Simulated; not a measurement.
# TlS: one candidate of a structure search, part 2 of 2

Aim: relax a trial structure of TlS and see where it ends.

DFT PBE, scalar-relativistic, plane waves, PAW.

### 4 Another rough relaxation

The end of the coarse run is made exact in the group found at a tolerance of 0.06 Å and reduced to its primitive cell.

File input.yaml:

```yaml
crystal:
  lattice:
    - [3.6916895511, 0.0, 0.0]
    - [0.0, 3.6916895511, 0.0]
    - [0.0, 0.0, 3.7212924679]
  atoms:
    - { symbol: Tl, position: [0.0, 0.0, 0.9915203602] }
    - { symbol: S, position: [0.5, 0.5, 0.6632019698] }
basis:
  ecutwfc: 420
kpoints:
  mp_grid: { grid: [6, 6, 6] }
hamiltonian:
  xc: pbe
scf:
  occupations: { method: gaussian, width: 0.1 }
  lower_state_search: "off"
output:
  forces: true
  stress: true
  eigenvalues: true
relax:
  adjacent_minimum: "off"
  f_tol: 0.04
  max_steps: 70
  cell: { stress_tol: 0.4 }
```

Run with:

```sh
$ dft run input.yaml --threads 1 --pin off --max-ram 2560MiB --backend cpu --events-out ev --progress --plain --runs-dir out
```

Standard output, shortened:

```text
Warning: RAYON_NUM_THREADS=1 ignored (pool sized by the plan → 1); use --threads N
[...]
Pseudopotentials: kind: paw
Pseudopotential: Tl, paw, valence charge 13, recommended cutoff 420 eV (normal), Tl.paw
Pseudopotential: S, paw, valence charge 6, recommended cutoff 420 eV (normal), S.paw
Functional definition: PBE
[...]
Crystal: 2 atoms, lattice volume = 50.716 Å³
Basis set: ecut = 420 eV, 1021 PW (Γ), exchange–correlation on 50×50×50 points (8 copies of the dense FFT grid, shifted against one another)
Bands: 14, of which v1, the nominal top of the filled ones, is band 10 counted from 1 (9 counted from 0)
Symmetry: 8 space group operations
Space group: P4mm (ITA 99), of the structure as read, at distance tolerance 3.7e-5 Å
k-points: 40 of 216 (time reversal used)
[...]
--- Forces (eV/Å), atoms counted from 1 ---
  atom   1  Tl     0.00000000     0.00000000     0.02367218
  atom   2  S      0.00000000     0.00000000    -0.02367327
[...]
--- Stress (GPa, compression-positive) ---
        0.032054       0.000000      -0.000000
        0.000000       0.032054       0.000000
       -0.000000       0.000000      -0.316668
  P = ⅓ Tr σ = -0.0842 GPa (-0.842 kbar)
--- Band table (eV; the first three rows and the last of 40) ---
  k-point 0: bands = ["-5.4628", "-3.5642", "-3.5447", "-3.2645", "-3.2645", "-3.2283", "3.0072", "5.8542", "5.8542", "6.5763", "12.0235", "13.8205", "15.9406", "15.9406"]
[...]
--- Relaxed structure (1 steps of the walk, 1 accepted, 1 SCFs on fresh bases) ---
  F+E_penalty+E_count = -12346.12387648 eV   max|allowed force component| = 2.367e-2 eV/Å   (the final SCF, on the basis selected at the relaxed cell)
  cell:  # Å, volume = 50.7159 Å³
    - [3.6916895511, 0.0, 0.0]
    - [0.0, 3.6916895511, 0.0]
    - [0.0, 0.0, 3.7212924679]
  atoms:
    - { symbol: Tl, position: [0.0, 0.0, 0.9915203602] }
    - { symbol: S, position: [0.5, 0.5, 0.6632019698] }
```

Wall time 7.3 s (1 thread of Arm Neoverse V1, shared host); peak memory 0.32 GiB.

Relaxation path:

```csv
step,E - E(step 1) (eV/cell),largest force component (eV/Å),pressure (GPa),volume (Å³)
1,0.0000,0.0236,-0.08,50.72
2,0.0000,0.0237,-0.08,50.72
```

Step 1 is the start. Step 2 repeats the geometry before it on a plane-wave basis chosen anew for that cell, so its energy need not be comparable with the rows above.

|  | before | after | change |
| --- | --- | --- | --- |
| a (Å) | 3.692 | 3.692 | 0.0 % |
| b (Å) | 3.692 | 3.692 | 0.0 % |
| c (Å) | 3.721 | 3.721 | 0.0 % |
| volume (Å³/atom) | 25.36 | 25.36 | 0.0 % |
| shortest distance (Å) | 2.882 | 2.882 | 0.0 % |
| space group (0.01 Å) | P4mm | P4mm | same |

The run keeps the 8 symmetry operations of the start, so it could not have lowered the symmetry.

### 5 Relaxation on the finer mesh

The end of the coarse run is made exact in the group found at a tolerance of 0.06 Å and reduced to its primitive cell.

Changes to input.yaml since step 4:

```diff
@@ -11,3 +11,3 @@
 kpoints:
-  mp_grid: { grid: [6, 6, 6] }
+  mp_grid: { grid: [16, 16, 16] }
 hamiltonian:
@@ -16,3 +16,2 @@
   occupations: { method: gaussian, width: 0.1 }
-  lower_state_search: "off"
 output:
@@ -23,4 +22,4 @@
   adjacent_minimum: "off"
-  f_tol: 0.04
-  max_steps: 70
-  cell: { stress_tol: 0.4 }
+  f_tol: 0.01
+  max_steps: 80
+  cell: { stress_tol: 0.05 }
```

Run with:

```sh
$ dft run input.yaml --threads 1 --pin off --max-ram 2560MiB --backend cpu --events-out ev --progress --plain --runs-dir out
```

Standard output, shortened:

```text
Warning: RAYON_NUM_THREADS=1 ignored (pool sized by the plan → 1); use --threads N
[...]
[... 4 set-up lines as earlier in the session ...]
[...]
Crystal: 2 atoms, lattice volume = 50.716 Å³
Basis set: ecut = 420 eV, 1021 PW (Γ), exchange–correlation on 50×50×50 points (8 copies of the dense FFT grid, shifted against one another)
Bands: 14, of which v1, the nominal top of the filled ones, is band 10 counted from 1 (9 counted from 0)
[... 2 set-up lines as earlier in the session ...]
k-points: 405 of 4096 (time reversal used)
[...]
  atom   2  S     -0.00000000     0.00000000    -0.00787475
[...]
--- Stress (GPa, compression-positive) ---
        0.020186       0.000000       0.000000
        0.000000       0.020186       0.000000
        0.000000       0.000000      -0.045932
  P = ⅓ Tr σ = -0.0019 GPa (-0.019 kbar)
--- Band table (eV; the first three rows and the last of 405) ---
  k-point 0: bands = ["-5.4369", "-3.5264", "-3.5090", "-3.2247", "-3.2247", "-3.1878", "3.0462", "5.9003", "5.9003", "6.5888", "12.0666", "13.8666", "16.0030", "16.0030"]
[...]
--- Relaxed structure (2 steps of the walk, 2 accepted, 1 SCFs on fresh bases) ---
  F+E_penalty+E_count = -12346.12926932 eV   max|allowed force component| = 7.874e-3 eV/Å   (the final SCF, on the basis selected at the relaxed cell)
  cell:  # Å, volume = 50.5681 Å³
    - [3.6852664656264604, 0.0, -3.8416188240316475e-34]
    - [0.0, 3.6852664656264604, 0.0]
    - [-3.8724239935484715e-34, 0.0, 3.723395312929823]
  atoms:
    - { symbol: Tl, position: [2.0867734599334043e-34, 0.0, 0.9924821759514472] }
    - { symbol: S, position: [0.5, 0.5, 0.6622401540485531] }
```

Wall time 1.7 min (1 thread of Arm Neoverse V1, shared host); peak memory 0.6 GiB.

The steps of the relaxation:

| step | E - E(step 1) (eV/cell) | largest force component (eV/Å) | pressure (GPa) | volume (Å³) |
| --- | --- | --- | --- | --- |
| 1 | 0.0000 | 0.0062 | -0.08 | 50.72 |
| 2 | -0.0001 | 0.0079 | 0.00 | 50.57 |
| 3 | -0.0001 | 0.0079 | 0.00 | 50.57 |

Step 1 is the start. Step 3 repeats the geometry before it on a plane-wave basis chosen anew for that cell, so its energy need not be comparable with the rows above.

|  | before | after | change |
| --- | --- | --- | --- |
| a (Å) | 3.692 | 3.685 | -0.2 % |
| b (Å) | 3.692 | 3.685 | -0.2 % |
| c (Å) | 3.721 | 3.723 | +0.1 % |
| volume (Å³/atom) | 25.36 | 25.28 | -0.3 % |
| shortest distance (Å) | 2.882 | 2.881 | 0.0 % |
| space group (0.01 Å) | P4mm | P4mm | same |

Forces and stress were held to the start's 8 operations: a distortion of lower symmetry was not tested.

### 6 Changed: dispersion d3bj, occupations.method fermi_dirac

File input.yaml:

```yaml
crystal:
  lattice:
    - [3.6852664656, 0.0, 0.0]
    - [0.0, 3.6852664656, 0.0]
    - [0.0, 0.0, 3.7233953129]
  atoms:
    - { symbol: Tl, position: [0.0, 0.0, 0.992482176] }
    - { symbol: S, position: [0.5, 0.5, 0.662240154] }
basis:
  ecutwfc: 420
kpoints:
  mp_grid: { grid: [16, 16, 16] }
hamiltonian:
  xc: pbe
  dispersion: d3bj
scf:
  occupations: { method: fermi_dirac, width: 0.1 }
output:
  forces: true
  eigenvalues: true
  stress: true
```

Run with:

```sh
$ dft run input.yaml --threads 1 --pin off --max-ram 2560MiB --backend cpu --events-out ev --progress --plain --runs-dir out
```

Standard output, shortened:

```text
Warning: RAYON_NUM_THREADS=1 ignored (pool sized by the plan → 1); use --threads N
[...]
[... 4 set-up lines as earlier in the session ...]
[...]
Crystal: 2 atoms, lattice volume = 50.568 Å³
Basis set: ecut = 420 eV, 1005 PW (Γ), exchange–correlation on 50×50×50 points (8 copies of the dense FFT grid, shifted against one another)
Bands: 14, of which v1, the nominal top of the filled ones, is band 10 counted from 1 (9 counted from 0)
[... 2 set-up lines as earlier in the session ...]
k-points: 405 of 4096 (time reversal used)
[...]
SCF iter   1: F=—  HF=-12346.772324 eV  |F-HF|=—  |Δ(HF+E_count)|=         —  Δρ=2.13e-3  dr2=3.83e-3  ethr=1.77e-3  ⟨swp⟩=5.4  Hψ=32350  notcnv=0
[...]
SCF iter   7: F=-12346.770134 eV  HF=-12346.770134 eV  |F-HF|=4.71e-9  |Δ(HF+E_count)|=   3.93e-8  Δρ=3.61e-6  dr2=7.77e-9  ethr=5.26e-10  ⟨swp⟩=4.0  Hψ=18339  notcnv=0
[...]
SCF converged after 7 iterations
Free energy (F): -12346.770134 eV
[...]
E sigma→0 (E₀):  -12346.753737 eV
Entropy (-TS):   -0.032793 eV (-16.397 meV/atom)
Fermi energy:    7.156869 eV
[...]
--- Forces (eV/Å), atoms counted from 1 ---
  atom   1  Tl    -0.00000000     0.00000000     0.02970638
  atom   2  S     -0.00000000    -0.00000000    -0.02974709
[...]
--- Stress (GPa, compression-positive) ---
       -1.755297       0.000000       0.000000
        0.000000      -1.755297       0.000000
        0.000000       0.000000      -2.055123
  P = ⅓ Tr σ = -1.8552 GPa (-18.552 kbar)
--- Band table (eV; the first three rows and the last of 405) ---
  k-point 0: bands = ["-5.4432", "-3.5174", "-3.5011", "-3.2158", "-3.2158", "-3.1800", "3.0477", "5.8943", "5.8943", "6.5826", "12.0659", "13.8647", "16.0039", "16.0039"]
[...]
```

Run time: 29 s. Hardware: 1 thread of Arm Neoverse V1, shared host; peak memory 0.56 GiB.

```
    run     ending                                           energy change  pressure (GPa)  gap (eV)  force (eV/Å)  cycles     time
 step 5  converged                                                       0             0.0      0.00          0.01       -  1.7 min
variant  converged  -313.2 meV/atom (σ→0) (offset of the dispersion model)            -1.9      0.00          0.03       7     29 s
```

Changing the dispersion term and smearing moves the energy by -313.2 meV/atom (σ→0 values), and the pressure goes from 0.0 to -1.9 GPa and the largest force goes from 0.01 to 0.03 eV/Å.

### 7 What came out

The summary covers parts 1 to 2. Changes of volume or cell count from the first structure of part 1.

| quantity | value |
| --- | --- |
| symmetry at the end (tolerance 0.05 Å) | space group P4mm (No. 99) |
| conventional cell | a = 3.685 Å, b = 3.685 Å, c = 3.723 Å, α = 90.00°, β = 90.00°, γ = 90.00° |
| volume | 25.28 Å³/atom |
| energy over the elements | +0.04 eV/atom |
| gap on the mesh | none (metal) |

**Reading.** The space group P4mm (No. 99) is kept, and the volume per atom grows by 45.0 % from the first guess. The formation energy of this structure is too near zero to say whether it is bound against the elements. No finished test with a distortion of lower symmetry is shown, so the end may be a saddle point. Spin-orbit coupling is left out for Tl. Spin polarisation is off in the runs that give these values; a magnetic solution could lie lower.
